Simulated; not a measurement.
# Cd2TeS: how the settings move a single-point run

Aim: see which settings change the result for Cd2TeS, by how much, and at what cost. The cell is built on a prototype (ordering on rocksalt) and needn't be the phase found in nature.

Method: reference: DFT, PBE, plane waves, PAW.

2 further runs of the same task are left out: 2 that didn't finish.

**1. The system as given**

It takes space group R-3m (No. 166, trigonal). Conventional cell: a = 4.071 Å, b = 4.071 Å, c = 20.149 Å, α = 90.00°, β = 90.00°, γ = 120.00°. S (site symmetry -3m) has 6 Cd at 2.79 Å as nearest neighbours. Te (site symmetry -3m) is surrounded by 6 Cd at 2.99 Å. Around Cd (site symmetry 3m) lie 3 S at 2.79 Å and 3 Te at 2.99 Å.

As a file:

```
S Te Cd
1.0
     2.03571    1.17532    6.71628
    -2.03571    1.17532    6.71628
     0.00000   -2.35063    6.71628
S Te Cd
1 1 2
Direct
  0.00000 0.00000 0.00000
  0.50000 0.50000 0.50000
  0.25858 0.25858 0.25858
  0.74142 0.74142 0.74142
```

**2. Reference**

input.yaml reads:

```yaml
crystal:
  lattice:
    - [2.035707115, 1.1753160508, 6.7162809678]
    - [-2.035707115, 1.1753160508, 6.7162809678]
    - [0.0, -2.3506321016, 6.7162809678]
  atoms:
    - { symbol: S, position: [1.0, 0.0, 0.0] }
    - { symbol: Te, position: [0.5, 0.5, 0.5] }
    - { symbol: Cd, position: [0.258577502, 0.258577502, 0.258577502] }
    - { symbol: Cd, position: [0.741422498, 0.741422498, 0.741422498] }
kpoints:
  mp_grid: { grid: [6, 6, 6] }
hamiltonian:
  xc: pbe
scf:
  occupations: { method: fermi_dirac, width: 0.02 }
  n_extra_bands: 5
output:
  forces: true
  stress: true
  eigenvalues: true
```

Run with:

```console
> dft run input.yaml --threads 4 --pin off --max-ram 3686MiB --backend cpu --events-out ev --progress --plain --runs-dir out
```

The main lines of its log:

```text
[...]
Basis set: ecut = 420 eV, 1901 PW (Γ), FFT grids on a1−a3, a2−a3, a3, exchange–correlation on 60×60×96 points (8 copies of the dense FFT grid, shifted against one another)
[...]
k-points: 32 of 216
[...]
SCF iter   1: F=—  HF=-24392.334226 eV  |F-HF|=—  |Δ(HF+E_count)|=         —  Δρ=1.10e-3  dr2=1.61e-3  ethr=1.77e-3  ⟨swp⟩=6.5  Hψ=4467  notcnv=0
preconditioner: auto → LDOS  [insulator: Δε(μ)=0.092 eV  Ē_g=10.724 eV  σ=0.020 eV  W_gap=0.54  n_scr=28 (ndim 8)  ℏωp=22.7 eV  f_vac=0.013  D(μ)=0.75/eV (n_scr^D=2)  ε∞_Penn≈5.5  β→1.0]
SCF iter   2: F=—  HF=-24392.334923 eV  |F-HF|=—  |Δ(HF+E_count)|=   6.97e-4  Δρ=8.03e-4  dr2=1.02e-3  ethr=2.60e-6  ⟨swp⟩=3.6  Hψ=3068  notcnv=0  defer=22
[...]
SCF iter   5: F=—  HF=-24392.334684 eV  |F-HF|=—  |Δ(HF+E_count)|=   4.91e-5  Δρ=1.43e-5  dr2=1.71e-7  ethr=7.22e-9  ⟨swp⟩=2.1  Hψ=1688  notcnv=0  defer=22
SCF iter   6: F=-24392.334684 eV  HF=-24392.334684 eV  |F-HF|=4.70e-9  |Δ(HF+E_count)|=   1.16e-7  Δρ=3.26e-6  dr2=6.99e-9  ethr=1.61e-10  ⟨swp⟩=7.4  Hψ=4689  notcnv=0
[...]
SCF converged after 6 iterations
Free energy (F): -24392.334684 eV
[...]
E sigma→0 (E₀):  -24392.334130 eV
[...]
Fermi energy:    10.647833 eV
[...]
  P = ⅓ Tr σ = 1.3921 GPa (13.921 kbar)
[...]
```

It took 0.81 s on 4 threads of an x86-64 CPU, shared host; peak memory 0.55 GiB.

**3. Changed: mp_grid.grid [5, 5, 5]**

input.yaml, as its differences from that of step 2:

```diff
@@ -11,3 +11,3 @@
 kpoints:
-  mp_grid: { grid: [6, 6, 6] }
+  mp_grid: { grid: [5, 5, 5] }
 hamiltonian:
```

Run with:

```console
> dft run input.yaml --threads 4 --pin off --max-ram 3686MiB --backend cpu --events-out ev --progress --plain --runs-dir out
```

What it wrote, shortened:

```text
Warning: RAYON_NUM_THREADS=4 ignored (pool sized by the plan → 4); use --threads N
[...]
scf.n_extra_bands = 5 over 31 filled bands (N_el = 62.0): the run solves 36 bands
[...]
Pseudopotentials: kind: paw
Pseudopotential: S, paw, valence charge 6, recommended cutoff 420 eV (normal), S.paw
Pseudopotential: Te, paw, valence charge 16, recommended cutoff 420 eV (normal), Te.paw
Pseudopotential: Cd, paw, valence charge 20, recommended cutoff 420 eV (normal), Cd.paw
Functional definition: PBE
[...]
Crystal: 4 atoms, lattice volume = 96.416 Å³
Basis set: ecut = 420 eV, 1901 PW (Γ), FFT grids on a1−a3, a2−a3, a3, exchange–correlation on 60×60×96 points (8 copies of the dense FFT grid, shifted against one another)
Bands: 36, of which v1, the nominal top of the filled ones, is band 31 counted from 1 (30 counted from 0)
Symmetry: 12 space group operations
Space group: R-3m (ITA 166), of the structure as read, at distance tolerance 4.6e-5 Å
k-points: 19 of 125
[...]
SCF iter   1: F=—  HF=-24392.327802 eV  |F-HF|=—  |Δ(HF+E_count)|=         —  Δρ=1.75e-3  dr2=1.12e-2  ethr=1.77e-3  ⟨swp⟩=6.5  Hψ=2659  notcnv=0
[...]
SCF iter   6: F=-24392.325343 eV  HF=-24392.325343 eV  |F-HF|=6.05e-8  |Δ(HF+E_count)|=   1.43e-7  Δρ=9.16e-6  dr2=4.79e-8  ethr=1.61e-10  ⟨swp⟩=8.9  Hψ=3087  notcnv=0
[...]
SCF converged after 6 iterations
Free energy (F): -24392.325343 eV
[...]
E sigma→0 (E₀):  -24392.324511 eV
Entropy (-TS):   -0.001665 eV (-0.416 meV/atom)
Fermi energy:    10.448400 eV
[...]
--- Forces (eV/Å), atoms counted from 1 ---
  atom   1  S     -0.00000000     0.00000000     0.00000000
  atom   2  Te    -0.00000000    -0.00000000    -0.00000000
  atom   3  Cd     0.00000000     0.00000000     0.14446731
  atom   4  Cd     0.00000000    -0.00000000    -0.14446731
[...]
--- Stress (GPa, compression-positive) ---
        1.118091       0.000000      -0.000000
        0.000000       1.118091      -0.000000
       -0.000000      -0.000000       1.883549
  P = ⅓ Tr σ = 1.3732 GPa (13.732 kbar)
--- Band table (eV; the first three rows and the last of 19) ---
[...]
```

Run time: 0.59 s. Hardware: 4 threads of an x86-64 CPU, shared host; peak memory 0.54 GiB.

Changing the k-point mesh moves the energy by +2.3 meV/atom, and the largest force goes from 0.03 to 0.14 eV/Å. The energy is not variational in the mesh, so the sign tells nothing.

**4. Changing settings: n_extra_bands 24**

input.yaml, as its differences from that of step 2:

```diff
@@ -16,3 +16,3 @@
   occupations: { method: fermi_dirac, width: 0.02 }
-  n_extra_bands: 5
+  n_extra_bands: 24
 output:
```

Run with:

```console
> dft run input.yaml --threads 4 --pin off --max-ram 3686MiB --backend cpu --events-out ev --progress --plain --runs-dir out
```

What it wrote, shortened:

```text
Warning: RAYON_NUM_THREADS=4 ignored (pool sized by the plan → 4); use --threads N
[...]
scf.n_extra_bands = 24 over 31 filled bands (N_el = 62.0): the run solves 55 bands
[...]
Pseudopotentials: kind: paw
Pseudopotential: S, paw, valence charge 6, recommended cutoff 420 eV (normal), S.paw
Pseudopotential: Te, paw, valence charge 16, recommended cutoff 420 eV (normal), Te.paw
Pseudopotential: Cd, paw, valence charge 20, recommended cutoff 420 eV (normal), Cd.paw
Functional definition: PBE
[...]
Crystal: 4 atoms, lattice volume = 96.416 Å³
Basis set: ecut = 420 eV, 1901 PW (Γ), FFT grids on a1−a3, a2−a3, a3, exchange–correlation on 60×60×96 points (8 copies of the dense FFT grid, shifted against one another)
Bands: 55, of which v1, the nominal top of the filled ones, is band 31 counted from 1 (30 counted from 0)
Symmetry: 12 space group operations
[...]
k-points: 32 of 216
[...]
SCF iter   1: F=—  HF=-24392.334450 eV  |F-HF|=—  |Δ(HF+E_count)|=         —  Δρ=1.09e-3  dr2=1.70e-3  ethr=1.77e-3  ⟨swp⟩=6.0  Hψ=7656  notcnv=0  defer=383
[...]
SCF iter   6: F=-24392.334684 eV  HF=-24392.334684 eV  |F-HF|=9.70e-9  |Δ(HF+E_count)|=   7.49e-8  Δρ=3.71e-6  dr2=8.87e-9  ethr=1.61e-10  ⟨swp⟩=13.1  Hψ=10488  notcnv=0
[...]
SCF converged after 6 iterations
Free energy (F): -24392.334684 eV
[...]
E sigma→0 (E₀):  -24392.334130 eV
Entropy (-TS):   -0.001107 eV (-0.277 meV/atom)
Fermi energy:    10.647819 eV
[...]
--- Forces (eV/Å), atoms counted from 1 ---
  atom   1  S      0.00000000     0.00000000     0.00000000
  atom   2  Te    -0.00000000     0.00000000     0.00000000
  atom   3  Cd    -0.00000000     0.00000000     0.03282624
  atom   4  Cd     0.00000000    -0.00000000    -0.03282624
[...]
--- Stress (GPa, compression-positive) ---
        1.333071       0.000000      -0.000000
        0.000000       1.333071      -0.000000
       -0.000000      -0.000000       1.510256
  P = ⅓ Tr σ = 1.3921 GPa (13.921 kbar)
--- Band table (eV; the first three rows and the last of 32) ---
[...]
```

Wall time 0.99 s (4 threads of an x86-64 CPU, shared host); peak memory 0.6 GiB.

Energy and cycle count are those of the reference, so the change (band count) left the result and the number of cycles as they were.

**5. Changing settings: occupations.method cold, occupations.width 0.5**

input.yaml, as its differences from that of step 2:

```diff
@@ -15,3 +15,3 @@
 scf:
-  occupations: { method: fermi_dirac, width: 0.02 }
+  occupations: { method: cold, width: 0.5 }
   n_extra_bands: 5
```

Run with:

```console
> dft run input.yaml --threads 4 --pin off --max-ram 3686MiB --backend cpu --events-out ev --progress --plain --runs-dir out
```

What it wrote, shortened:

```text
Warning: RAYON_NUM_THREADS=4 ignored (pool sized by the plan → 4); use --threads N
[...]
scf.n_extra_bands = 5 over 31 filled bands (N_el = 62.0): the run solves 36 bands
[...]
Pseudopotentials: kind: paw
Pseudopotential: S, paw, valence charge 6, recommended cutoff 420 eV (normal), S.paw
Pseudopotential: Te, paw, valence charge 16, recommended cutoff 420 eV (normal), Te.paw
Pseudopotential: Cd, paw, valence charge 20, recommended cutoff 420 eV (normal), Cd.paw
Functional definition: PBE
[...]
Crystal: 4 atoms, lattice volume = 96.416 Å³
Basis set: ecut = 420 eV, 1901 PW (Γ), FFT grids on a1−a3, a2−a3, a3, exchange–correlation on 60×60×96 points (8 copies of the dense FFT grid, shifted against one another)
Bands: 36, of which v1, the nominal top of the filled ones, is band 31 counted from 1 (30 counted from 0)
Symmetry: 12 space group operations
[...]
Free energy (F): -24392.317923 eV
[...]
E sigma→0 (E₀):  -24392.335044 eV
Entropy (-TS):   0.051363 eV (12.841 meV/atom)
Fermi energy:    10.576423 eV
Step filling:    the computed levels leave a gap of 0.0248 eV = 0.0 smearing widths at the electron count; against every level under it full and every level over it empty, smearing changes F+E_penalty+E_count by +18.370 meV and its σ→0 estimate by +1.249 meV
[...]
--- Forces (eV/Å), atoms counted from 1 ---
  atom   1  S      0.00000000     0.00000000     0.00000000
  atom   2  Te     0.00000000    -0.00000000    -0.00000000
  atom   3  Cd    -0.00000000     0.00000000     0.10424444
  atom   4  Cd    -0.00000000    -0.00000000    -0.10424444
[...]
--- Stress (GPa, compression-positive) ---
        0.923932       0.000000      -0.000000
        0.000000       0.923932      -0.000000
       -0.000000      -0.000000       1.920836
  P = ⅓ Tr σ = 1.2562 GPa (12.562 kbar)
--- Band table (eV; the first three rows and the last of 32) ---
[...]
```

It took 0.82 s on 4 threads of an x86-64 CPU, shared host; peak memory 0.55 GiB.

Changing the smearing moves the energy by -0.2 meV/atom (σ→0 values), and the largest force goes from 0.03 to 0.10 eV/Å.

**6. All runs together**

```tsv
run	ending	energy change	pressure (GPa)	gap (eV)	force (eV/Å)	cycles	time
reference	converged	0	1.4	0.00	0.03	6	0.81 s
1: mp_grid.grid [5, 5, 5]	converged	+2.3 meV/atom	1.4	0.00	0.14	6	0.59 s
2: n_extra_bands 24	converged	0.0 meV/atom	1.4	0.00	0.03	6	0.99 s
3: occupations.method cold, occupations.width 0.5	converged	-0.2 meV/atom (σ→0)	1.3	0.00	0.10	6	0.82 s
```

Residual by cycle in the longest SCF loop of each run; runs are numbered as in the table. The quantity is the density residual dr2, in eV.

```tsv
cycle	reference	run 1	run 2	run 3
1	0.00161	0.0112	0.0017	0.00521
2	0.00102	0.00331	0.00113	9.8e-4
3	1.7e-4	5.4e-4	1.6e-4	1.0e-4
4	4.5e-6	3.3e-5	2.4e-6	4.6e-6
5	1.7e-7	9.2e-7	4.4e-7	2.2e-7
6	7.0e-9	4.8e-8	8.9e-9	6.1e-9
```

What this shows: Semilocal functionals close small gaps, so the missing gap need not be the real solid's.
